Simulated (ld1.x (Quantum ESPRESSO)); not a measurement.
# An ultrasoft potential for Cm, from input to tests

Aim: build the potential from the settings below, then test how well it stands in for the atom: other configurations, scattering, ghost states and the plane-wave cutoff that it needs.

Method: ld1.x (Quantum ESPRESSO) 7.5, PBE, scalar-relativistic.

### 1 The design

Typed settings, in words:

- element: curium (Cm, Z = 96)
- type: ultrasoft
- frozen core: [Xe] 4f14 5d10
- valence charge: 18
- reference configuration: 5f7 6s2 6p6 6d1 7s2 7p0
- partial waves: 6s (bound): rcut 2.05, rcutus 2.50 bohr; 7s (bound): rcut 2.05, rcutus 2.50 bohr; 6p (bound): rcut 2.20, rcutus 2.25 bohr; 7p (bound, empty): rcut 2.20, rcutus 2.25 bohr; 6d (bound): rcut 3.05, rcutus 3.40 bohr; 6d channel at 0.6 Ry: rcut 3.05, rcutus 3.40 bohr; 5f (bound): rcut 0.85, rcutus 1.10 bohr; 5f channel at -0.1 Ry: rcut 0.85, rcutus 1.10 bohr
- local potential: all-electron potential smoothed inside 1.35 bohr (lloc = -2)
- core correction: a·sin(br)/r model core inside 0.90 bohr
- augmentation charge: PSQ, inside the norm-conserving radii

The outer shells as boxes (Hund's rule for the drawing; the calculation is spin-unpolarised):

```
[Xe] core
4f [↑↓][↑↓][↑↓][↑↓][↑↓][↑↓][↑↓]
5d [↑↓][↑↓][↑↓][↑↓][↑↓]
5f [↑ ][↑ ][↑ ][↑ ][↑ ][↑ ][↑ ]
6s [↑↓]
6p [↑↓][↑↓][↑↓]
6d [↑ ][  ][  ][  ][  ]
7s [↑↓]
7p [  ][  ][  ]
```

The nodes and maxima of the atom's own shells, from an earlier all-electron run, set the scale for the radii.

All-electron outer shells of the reference configuration (PBE, scalar-relativistic, ld1.x):

```json
{"shell": "5p", "level (eV)": "-247.49", "outermost node (bohr)": "0.38", "outermost maximum (bohr)": "0.65"}
{"shell": "5d", "level (eV)": "-121.04", "outermost node (bohr)": "0.40", "outermost maximum (bohr)": "0.73"}
{"shell": "6s", "level (eV)": "-56.05", "outermost node (bohr)": "0.72", "outermost maximum (bohr)": "1.23"}
{"shell": "6p", "level (eV)": "-25.95", "outermost node (bohr)": "0.82", "outermost maximum (bohr)": "1.49"}
{"shell": "5f", "level (eV)": "-6.80", "outermost node (bohr)": "0.40", "outermost maximum (bohr)": "0.91"}
{"shell": "7s", "level (eV)": "-4.53", "outermost node (bohr)": "1.60", "outermost maximum (bohr)": "3.23"}
{"shell": "6d", "level (eV)": "-2.01", "outermost node (bohr)": "0.98", "outermost maximum (bohr)": "2.25"}
{"shell": "7p", "level (eV)": "-1.11", "outermost node (bohr)": "2.06", "outermost maximum (bohr)": "4.82"}
```

### 2 Generating the potential

Cm.in reads:

```
 &input
   title='Cm', zed=96., rel=1, dft='PBE', iswitch=3,
   config='[Rn] 5f7 6d1 7s2 7p0',
   nld=4, rlderiv=3.70, eminld=-6.0, emaxld=5.0, deld=0.02
 /
 &inputp
   pseudotype=3, tm=.true., lloc=-2, rcloc=1.35,
   nlcc=.true., rcore=0.90,
   which_augfun='PSQ', rmatch_augfun_nc=.true.,
   file_pseudopw='Cm.UPF', file_wfcaegen='ae.wfc', file_wfcncgen='nc.wfc', file_beta='beta', file_chi='chi', file_wfcusgen='us.wfc'
 /
8
6S  1  0   2.00   0.00  2.05  2.50  0.0
7S  2  0   2.00   0.00  2.05  2.50  0.0
6P  2  1   6.00   0.00  2.20  2.25  0.0
7P  3  1   0.00   0.00  2.20  2.25  0.0
6D  3  2   1.00   0.00  3.05  3.40  0.0
6D  3  2   0.00   0.60  3.05  3.40  0.0
5F  4  3   7.00   0.00  0.85  1.10  0.0
5F  4  3   0.00  -0.10  0.85  1.10  0.0
 &test
   configts(1)='5f7 6s2 6p6 6d1 7s2 7p0'
 /
```

Command:

```
$ ld1.x < Cm.in > Cm.out
```

The output, Cm.out (without the banner and most projector matrices):

```text
     Program LD1 v.7.5
     --------------------------- All-electron run ----------------------------

     Cm
     scalar relativistic calculation

     atomic number is 96.00
     dft =PBE   lsd =0 sic =0 latt =0  beta=0.20 tr2=1.0E-14
     Exchange-correlation= PBE
                           (   1   4   3   4   0   0   0)
     mesh =1295 r(mesh) = 100.54967 a.u. xmin = -7.00 dx = 0.01250
     1 Ry =  13.60569312 eV, c = 137.03599908

     n l     nl                  e(Ry)          e(Ha)          e(eV)
     1 0     1S 1( 2.00)     -9480.2851     -4740.1425   -128985.8495
     2 0     2S 1( 2.00)     -1802.1916      -901.0958    -24520.0662
     2 1     2P 1( 6.00)     -1471.7735      -735.8868    -20024.4991
     3 0     3S 1( 2.00)      -461.4382      -230.7191     -6278.1860
     3 1     3P 1( 6.00)      -370.7350      -185.3675     -5044.1065
     4 0     4S 1( 2.00)      -120.7101       -60.3550     -1642.3446
     4 1     4P 1( 6.00)       -91.1636       -45.5818     -1240.3438
     3 2     3D 1(10.00)      -297.6655      -148.8328     -4049.9460
     5 0     5S 1( 2.00)       -27.5122       -13.7561      -374.3226
     5 1     5P 1( 6.00)       -18.1903        -9.0951      -247.4914
     4 2     4D 1(10.00)       -63.3729       -31.6865      -862.2323
     6 0     6S 1( 2.00)        -4.1198        -2.0599       -56.0523
     5 2     5D 1(10.00)        -8.8965        -4.4482      -121.0430
     4 3     4F 1(14.00)       -34.5674       -17.2837      -470.3137
     6 1     6P 1( 6.00)        -1.9073        -0.9536       -25.9496
     5 3     5F 1( 7.00)        -0.4998        -0.2499        -6.7995
     6 2     6D 1( 1.00)        -0.1475        -0.0737        -2.0065
     7 0     7S 1( 2.00)        -0.3327        -0.1663        -4.5265
     7 1     7P 1( 0.00)        -0.0818        -0.0409        -1.1125

     final scf error:  9.0E-16 reached in  35 iterations

     Etot =  -62451.317568 Ry,  -31225.658784 Ha, -849693.461951 eV

     Ekin =   75031.873187 Ry,   37515.936594 Ha, 1020860.641032 eV
     Encl = -159527.234798 Ry,  -79763.617399 Ha,-2170478.601415 eV
     Eh   =   23064.046772 Ry,   11532.023386 Ha,  313802.342560 eV
     Exc  =   -1020.002730 Ry,    -510.001365 Ha,  -13877.844128 eV

     normalization and overlap integrals

     s(1S/1S) =  1.000000  <r> =   0.0128  <r2> =    0.0002  r(max) =   0.0075
     s(2S/2S) =  1.000000  <r> =   0.0536  <r2> =    0.0034  r(max) =   0.0450
     s(2P/2P) =  1.000000  <r> =   0.0506  <r2> =    0.0031  r(max) =   0.0392
     s(3S/3S) =  1.000000  <r> =   0.1385  <r2> =    0.0220  r(max) =   0.1285
     s(3P/3P) =  1.000000  <r> =   0.1439  <r2> =    0.0240  r(max) =   0.1318
     s(4S/4S) =  1.000000  <r> =   0.2986  <r2> =    0.1006  r(max) =   0.2860
     s(4P/4P) =  1.000000  <r> =   0.3237  <r2> =    0.1189  r(max) =   0.3082
     s(3D/3D) =  1.000000  <r> =   0.1312  <r2> =    0.0201  r(max) =   0.1079
     s(5S/5S) =  1.000000  <r> =   0.6128  <r2> =    0.4196  r(max) =   0.5831
     s(5P/5P) =  1.000000  <r> =   0.6923  <r2> =    0.5377  r(max) =   0.6526
     s(4D/4D) =  1.000000  <r> =   0.3351  <r2> =    0.1291  r(max) =   0.3082
     s(6S/6S) =  1.000000  <r> =   1.3433  <r2> =    2.0162  r(max) =   1.2345
     s(5D/5D) =  1.000000  <r> =   0.8043  <r2> =    0.7343  r(max) =   0.7303
     s(4F/4F) =  1.000000  <r> =   0.3275  <r2> =    0.1250  r(max) =   0.2653
     s(6P/6P) =  1.000000  <r> =   1.6819  <r2> =    3.1899  r(max) =   1.4891
     s(5F/5F) =  1.000000  <r> =   1.2305  <r2> =    1.8751  r(max) =   0.9145
     s(6D/6D) =  1.000000  <r> =   3.2064  <r2> =   12.6184  r(max) =   2.2494
     s(7S/7S) =  1.000000  <r> =   3.8264  <r2> =   16.6147  r(max) =   3.2322
     s(7P/7P) =  1.000000  <r> =   5.9891  <r2> =   41.5126  r(max) =   4.8218

     ------------------------ End of All-electron run ------------------------

     --------------------- Generating US pseudopotential ---------------------

      Generating local potential from pseudized AE potential:
      Matching radius rcloc =   1.3500
      Enforcing V''(0)=0 (lloc=-2)

      Local pseudo, rcloc= 1.364 Estimated cut-off energy=    17.13 Ry

      Computing core charge for nlcc:

       r > 0.90 : true rho core
       r < 0.90 : rho core = a sin(br)/r    a=  43.87  b=   2.88

      Integrated core pseudo-charge :  18.99
      Wfc-us  6S rcutus= 2.486  Estimated cut-off energy=     9.38 Ry
      Wfc-us  7S rcutus= 2.486  Estimated cut-off energy=    18.99 Ry
      Wfc-us  6P rcutus= 2.249  Estimated cut-off energy=    16.47 Ry
      Wfc-us  7P rcutus= 2.249  Estimated cut-off energy=    27.56 Ry
      Wfc-us  6D rcutus= 3.441  Estimated cut-off energy=     9.70 Ry
      Wfc-us  6D rcutus= 3.441  Estimated cut-off energy=    16.28 Ry
      Wfc-us  5F rcutus= 1.089  Estimated cut-off energy=   130.29 Ry
      Wfc-us  5F rcutus= 1.089  Estimated cut-off energy=   131.28 Ry

     Q pseudized with Bessel functions
     Expected ecutrho=     700.3465 due to l1=  3   l2=  3

     ------------------- End of pseudopotential generation -------------------

     [... the all-electron block is printed once more ...]


     Computing logarithmic derivative in   3.68556
     Computing logarithmic derivative in   3.68556
     Computing the partial wave expansion
     R is outside the sphere for l=    0 j= 0.00
     R is outside the sphere for l=    0 j= 0.00
     R is outside the sphere for l=    1 j= 0.00
     R is outside the sphere for l=    1 j= 0.00
     R is outside the sphere for l=    2 j= 0.00
     R is outside the sphere for l=    2 j= 0.00
     R is outside the sphere for l=    3 j= 0.00
     R is outside the sphere for l=    3 j= 0.00

     ---------------------- Testing the pseudopotential ----------------------

     Cm
     scalar relativistic calculation

     atomic number is 96.00   valence charge is 18.00
     dft =PBE   lsd =0 sic =0 latt =0  beta=0.20 tr2=1.0E-14
     mesh =1295 r(mesh) = 100.54967 xmin = -7.00 dx = 0.01250

     n l     nl             e AE (Ry)        e PS (Ry)    De AE-PS (Ry)
     4 3     5F   1( 7.00)       -0.49976       -0.49960       -0.00016
     1 0     6S   1( 2.00)       -4.11977       -4.11967       -0.00010
     2 1     6P   1( 6.00)       -1.90726       -1.90725       -0.00002
     3 2     6D   1( 1.00)       -0.14747       -0.14745       -0.00002
     2 0     7S   1( 2.00)       -0.33269       -0.33270        0.00002
     3 1     7P   1( 0.00)       -0.08176       -0.08176       -0.00000

     eps = 5.6E-15  iter = 15

     Etot =  -62451.317568 Ry,  -31225.658784 Ha, -849693.461951 eV
     Etotps =  -240.760386 Ry,    -120.380193 Ha,   -3275.711928 eV

     Ekin =     123.955106 Ry,      61.977553 Ha,    1686.495129 eV
     Encl =    -444.063332 Ry,    -222.031666 Ha,   -6041.789423 eV
     Ehrt =     173.433284 Ry,      86.716642 Ha,    2359.680036 eV
     Ecxc =     -75.002745 Ry,     -37.501372 Ha,   -1020.464332 eV
     (Ecc =     -47.261842 Ry,     -23.630921 Ha,    -643.030121 eV)
     Epseu=     -19.082698 Ry,      -9.541349 Ha,    -259.633338 eV

     ---------------------- End of pseudopotential test ----------------------
```

Run time: 2.7 s. Hardware: 1 thread of Intel Xeon 6975P-C, shared host. (Generation and the later configuration tests together.)

All-electron and pseudo partial waves u(r) = r·R(r), from the program's wave files:

```csv
r (bohr),7s AE,7s PS,7p AE,7p PS
0.170,0.0466,0.2772,-0.0149,-0.0148
0.340,-0.0172,0.5159,-0.0224,-0.0552
0.510,-0.1752,0.6845,0.1033,-0.1112
0.680,-0.0207,0.7643,0.0733,-0.1690
0.850,0.1753,0.7520,-0.0314,-0.2153
1.020,0.2697,0.6588,-0.1235,-0.2405
1.190,0.2568,0.5070,-0.1735,-0.2405
1.360,0.1729,0.3239,-0.1822,-0.2171
1.530,0.0546,0.1360,-0.1600,-0.1758
1.700,-0.0723,-0.0363,-0.1179,-0.1234
1.870,-0.1922,-0.1814,-0.0647,-0.0659
2.040,-0.2973,-0.2965,-0.0068,-0.0069
2.210,-0.3844,-0.3852,0.0516,0.0516
2.380,-0.4534,-0.4536,0.1079,0.1079
2.550,-0.5056,-0.5056,0.1605,0.1605
2.720,-0.5428,-0.5428,0.2087,0.2087
2.890,-0.5672,-0.5672,0.2521,0.2521
3.060,-0.5807,-0.5807,0.2906,0.2906
3.230,-0.5853,-0.5853,0.3244,0.3244
3.400,-0.5825,-0.5825,0.3535,0.3535
3.570,-0.5737,-0.5737,0.3781,0.3781
3.740,-0.5600,-0.5600,0.3986,0.3986
3.910,-0.5426,-0.5426,0.4152,0.4152
4.080,-0.5223,-0.5223,0.4281,0.4281
4.250,-0.5000,-0.5000,0.4378,0.4378
4.420,-0.4762,-0.4762,0.4444,0.4444
```

### 3 Testing the new file in other configurations

Cm.test.in reads:

```
 &input
   title='Cm', zed=96., rel=1, dft='PBE', iswitch=2,
   config='[Rn] 5f7 6d1 7s2 7p0'
 /
 &test
   file_pseudo='Cm.UPF', nconf=8,
   configts(1)='5f7 6s2 6p6 6d1 7s2 7p0',
   configts(2)='5f7 6s2 6p6 6d1 7s1 7p0',
   configts(3)='5f7 6s2 6p6 6d1 7s0 7p0',
   configts(4)='5f7 6s2 6p6 6d0 7s0 7p0',
   configts(5)='5f8 6s2 6p6 6d0 7s1 7p0',
   configts(6)='5f7 6s2 6p6 6d0 7s2 7p1',
   configts(7)='5f7 6s2 6p6 6d1.5 7s1.5 7p0',
   configts(8)='5f7 6s2 6p5 6d1 7s2 7p0'
 /
```

Command:

```
$ ld1.x < Cm.test.in > Cm.test.out
```

Cm.test.out, the pseudopotential blocks:

```text
     ---------------------- Testing the pseudopotential ----------------------

     Cm
     scalar relativistic calculation

     atomic number is 96.00   valence charge is 18.00
     dft =PBE   lsd =0 sic =0 latt =0  beta=0.20 tr2=1.0E-14
     mesh =1295 r(mesh) = 100.54967 xmin = -7.00 dx = 0.01250

     n l     nl             e AE (Ry)        e PS (Ry)    De AE-PS (Ry)
     4 3     5F   1( 7.00)       -0.49976       -0.49960       -0.00016
     1 0     6S   1( 2.00)       -4.11977       -4.11967       -0.00010
     2 1     6P   1( 6.00)       -1.90726       -1.90725       -0.00002
     3 2     6D   1( 1.00)       -0.14747       -0.14745       -0.00002
     2 0     7S   1( 2.00)       -0.33269       -0.33270        0.00002
     3 1     7P   1( 0.00)       -0.08176       -0.08176       -0.00000

     eps = 7.4E-15  iter = 15

     Etot =  -62451.317560 Ry,  -31225.658780 Ha, -849693.461850 eV
     Etotps =  -240.760386 Ry,    -120.380193 Ha,   -3275.711934 eV

     Ekin =     123.955105 Ry,      61.977553 Ha,    1686.495126 eV
     Encl =    -444.063332 Ry,    -222.031666 Ha,   -6041.789426 eV
     Ehrt =     173.433284 Ry,      86.716642 Ha,    2359.680038 eV
     Ecxc =     -75.002745 Ry,     -37.501373 Ha,   -1020.464332 eV
     (Ecc =     -47.261842 Ry,     -23.630921 Ha,    -643.030121 eV)
     Epseu=     -19.082699 Ry,      -9.541349 Ha,    -259.633341 eV

     ---------------------- End of pseudopotential test ----------------------

     ---------------------- Testing the pseudopotential ----------------------

     Cm
     scalar relativistic calculation

     atomic number is 96.00   valence charge is 18.00
     dft =PBE   lsd =0 sic =0 latt =0  beta=0.20 tr2=1.0E-14
     mesh =1295 r(mesh) = 100.54967 xmin = -7.00 dx = 0.01250

     n l     nl             e AE (Ry)        e PS (Ry)    De AE-PS (Ry)
     4 3     5F   1( 7.00)       -0.97118       -0.96225       -0.00893  !
     1 0     6S   1( 2.00)       -4.59271       -4.58668       -0.00604  !
     2 1     6P   1( 6.00)       -2.37968       -2.37795       -0.00173
     3 2     6D   1( 1.00)       -0.57550       -0.57454       -0.00095
     2 0     7S   1( 1.00)       -0.72665       -0.72795        0.00131
     3 1     7P   1( 0.00)       -0.40269       -0.40277        0.00009

     eps = 3.6E-16  iter = 11

     Etot =  -62450.792676 Ry,  -31225.396338 Ha, -849686.320442 eV
     Etotps =  -240.234574 Ry,    -120.117287 Ha,   -3268.557891 eV
     dEtot_ae =       0.524884 Ry
     dEtot_ps =       0.525812 Ry,   Delta E=      -0.000929 Ry

     Ekin =     122.680851 Ry,      61.340426 Ha,    1669.158013 eV
     Encl =    -435.793478 Ry,    -217.896739 Ha,   -5929.272333 eV
     Ehrt =     165.317698 Ry,      82.658849 Ha,    2249.261860 eV
     Ecxc =     -74.729154 Ry,     -37.364577 Ha,   -1016.741933 eV
     (Ecc =     -47.261842 Ry,     -23.630921 Ha,    -643.030121 eV)
     Epseu=     -17.710490 Ry,      -8.855245 Ha,    -240.963499 eV

     ---------------------- End of pseudopotential test ----------------------

     ---------------------- Testing the pseudopotential ----------------------

     Cm
     scalar relativistic calculation

     atomic number is 96.00   valence charge is 18.00
     dft =PBE   lsd =0 sic =0 latt =0  beta=0.20 tr2=1.0E-14
     mesh =1295 r(mesh) = 100.54967 xmin = -7.00 dx = 0.01250

     n l     nl             e AE (Ry)        e PS (Ry)    De AE-PS (Ry)
     4 3     5F   1( 7.00)       -1.51824       -1.49945       -0.01879  !
     1 0     6S   1( 2.00)       -5.14254       -5.12983       -0.01272  !
     2 1     6P   1( 6.00)       -2.92535       -2.92166       -0.00369
     3 2     6D   1( 1.00)       -1.06752       -1.06598       -0.00154
     2 0     7S   1( 0.00)       -1.16813       -1.17155        0.00342
     3 1     7P   1( 0.00)       -0.77348       -0.77406        0.00058

     eps = 3.3E-15  iter = 14

     Etot =  -62449.849549 Ry,  -31224.924775 Ha, -849673.488542 eV
     Etotps =  -239.288625 Ry,    -119.644312 Ha,   -3255.687598 eV
     dEtot_ae =       1.468011 Ry
     dEtot_ps =       1.471762 Ry,   Delta E=      -0.003751 Ry

     Ekin =     120.379765 Ry,      60.189883 Ha,    1637.850147 eV
     Encl =    -426.193452 Ry,    -213.096726 Ha,   -5798.657322 eV
     Ehrt =     156.389934 Ry,      78.194967 Ha,    2127.793453 eV
     Ecxc =     -74.429363 Ry,     -37.214682 Ha,   -1012.663078 eV
     (Ecc =     -47.261842 Ry,     -23.630921 Ha,    -643.030121 eV)
     Epseu=     -15.435509 Ry,      -7.717754 Ha,    -210.010798 eV

     ---------------------- End of pseudopotential test ----------------------

     ---------------------- Testing the pseudopotential ----------------------

     Cm
     scalar relativistic calculation

     atomic number is 96.00   valence charge is 18.00
     dft =PBE   lsd =0 sic =0 latt =0  beta=0.20 tr2=1.0E-14
     mesh =1295 r(mesh) = 100.54967 xmin = -7.00 dx = 0.01250

     n l     nl             e AE (Ry)        e PS (Ry)    De AE-PS (Ry)
     4 3     5F   1( 7.00)       -2.25652       -2.25230       -0.00421
     1 0     6S   1( 2.00)       -5.88739       -5.88507       -0.00232
     2 1     6P   1( 6.00)       -3.64947       -3.65233        0.00285
     3 2     6D   1( 0.00)       -1.69873       -1.70283        0.00409
     2 0     7S   1( 0.00)       -1.71064       -1.71486        0.00422
     3 1     7P   1( 0.00)       -1.22140       -1.22192        0.00053

     eps = 9.1E-15  iter = 10

     Etot =  -62448.472429 Ry,  -31224.236214 Ha, -849654.751863 eV
     Etotps =  -237.910551 Ry,    -118.955275 Ha,   -3236.937946 eV
     dEtot_ae =       2.845132 Ry
     dEtot_ps =       2.849836 Ry,   Delta E=      -0.004704 Ry

     Ekin =     121.210355 Ry,      60.605178 Ha,    1649.150900 eV
     Encl =    -412.432799 Ry,    -206.216399 Ha,   -5611.434093 eV
     Ehrt =     144.725038 Ry,      72.362519 Ha,    1969.084456 eV
     Ecxc =     -73.819229 Ry,     -36.909615 Ha,   -1004.361779 eV
     (Ecc =     -47.261842 Ry,     -23.630921 Ha,    -643.030121 eV)
     Epseu=     -17.593917 Ry,      -8.796958 Ha,    -239.377430 eV

     ---------------------- End of pseudopotential test ----------------------
```

4 tests gave no usable energy difference (5f8 6s2 6p6 6d0 7s1 7p0; 5f7 6s2 6p6 6d0 7s2 7p1; 5f7 6s2 6p6 6d1.5 7s1.5 7p0; 5f7 6s2 6p5 6d1 7s2 7p0); the test run stopped with "negative rho".

Excitation and ionisation energies from 5f7 6s2 6p6 6d1 7s2 7p0, with the error of the potential.

```csv
valence configuration,charge,ΔE all-electron (eV),error AE − PS (meV)
5f7 6s2 6p6 6d1 7s1 7p0,+1,7.141,-13
5f7 6s2 6p6 6d1 7s0 7p0,+2,19.973,-51
5f7 6s2 6p6 6d0 7s0 7p0,+3,38.710,-64
```

### 4 Does it scatter like the atom?

Taken from the files of the generation run. The phase is arctan(r·u′/u) with u = r·R, unwrapped, with energies in Ry. A pole is an energy at which the radial function vanishes at the test radius. The pseudo phase is shifted by a multiple of π to meet the all-electron one at the reference energy. Levels narrower than the energy grid can be missing from the poles. Left out: d, where the overlap operator is not positive , so their phases aren't trusted. The last column is the largest difference on the grid between −1 and +1 Ry.

```tsv
channel	radius (bohr)	reference (Ry)	poles AE	poles PS	window around the reference with phases within 0.05 rad (Ry)	largest difference near zero (rad)
s	3.69	-0.33	-4.11, 0.68	-4.11, -1.03, 0.68	-1.0 to 2.4	0.001
p	3.69	-0.08	-1.87, 1.86	-1.87, 1.86	below 4.0	0.000
f	3.69	-0.50	-0.48, 2.38	-0.48, 2.38	below 4.1	0.001
```

Phases (rad) along the scan:

```csv
E (Ry),f AE,f PS,s AE,s PS
-6.00,1.463,1.463,1.454,4.595
-5.48,1.459,1.459,1.447,4.589
-4.96,1.454,1.454,1.440,4.581
-4.44,1.447,1.447,1.430,4.571
-3.92,1.440,1.440,-1.717,1.425
-3.40,1.432,1.432,-1.733,1.409
-2.88,1.421,1.421,-1.752,1.390
-2.36,1.407,1.407,-1.778,1.363
-1.84,1.390,1.390,-1.821,1.321
-1.32,1.363,1.363,-1.904,1.237
-0.80,1.314,1.314,-2.164,-2.163
-0.28,-1.828,-1.828,-3.845,-3.845
0.24,-1.972,-1.972,-4.575,-4.575
0.76,-2.424,-2.424,-4.730,-4.729
1.28,-4.091,-4.092,-4.821,-4.820
1.80,-4.560,-4.561,-4.928,-4.923
2.32,-4.701,-4.701,-5.176,-5.148
2.84,-4.792,-4.793,-6.553,-6.346
3.36,-4.905,-4.907,-7.519,-7.474
3.88,-5.231,-5.243,-7.700,-7.681
4.40,-7.130,-7.156,-7.776,-7.762
4.92,-7.639,-7.644,-7.821,-7.808
```

### 5 Plane-wave convergence, by spherical Bessel functions

This step uses the generator's waves and projectors in a separate script. Basis: spherical Bessel functions vanishing at 20 bohr, q² up to the cutoff; potential fixed at the reference.

No cutoffs are read. The overlap operator is not positive in d (lowest eigenvalue -0.042), so the test is not defined there. Ghost test: ghost state, bound below the all-electron valence or empty levels of the same l: s at -13.9 eV (d not tested).

### 6 Outcome

| quantity | value |
| --- | --- |
| cutoffs | not determined |
| bound ghosts | s at -13.95 eV |
| largest test error (AE − PS) | -64 meV, for 5f7 6s2 6p6 6d0 7s0 7p0 (4 tests unsolved) |
| largest phase difference near zero energy, channels read | 0.001 rad |
| lowest eigenvalue of the overlap (Bessel basis) | -0.042 (d) |
| density cutoff estimated by the generator | 700 Ry |

**Reading.** It has a bound ghost (s), a state that the atom doesn't have, and that rules the file out. The overlap operator is not positive definite in d, so a plane-wave run would break down once the basis is large enough. The worst unpolarised test, 5f7 6s2 6p6 6d0 7s0 7p0, is off by 64 meV on 38.7 eV; by total energies transferability rates as fair where solved. The test run broke off, so later configurations gave nothing; the verdict rests on few tests. No cutoffs are read. Near zero energy the phases of the channels with partial waves that could be evaluated agree within 0.001 rad. The pseudo curves have a pole with no partner nearby in the atom's: s at -1.03 Ry.
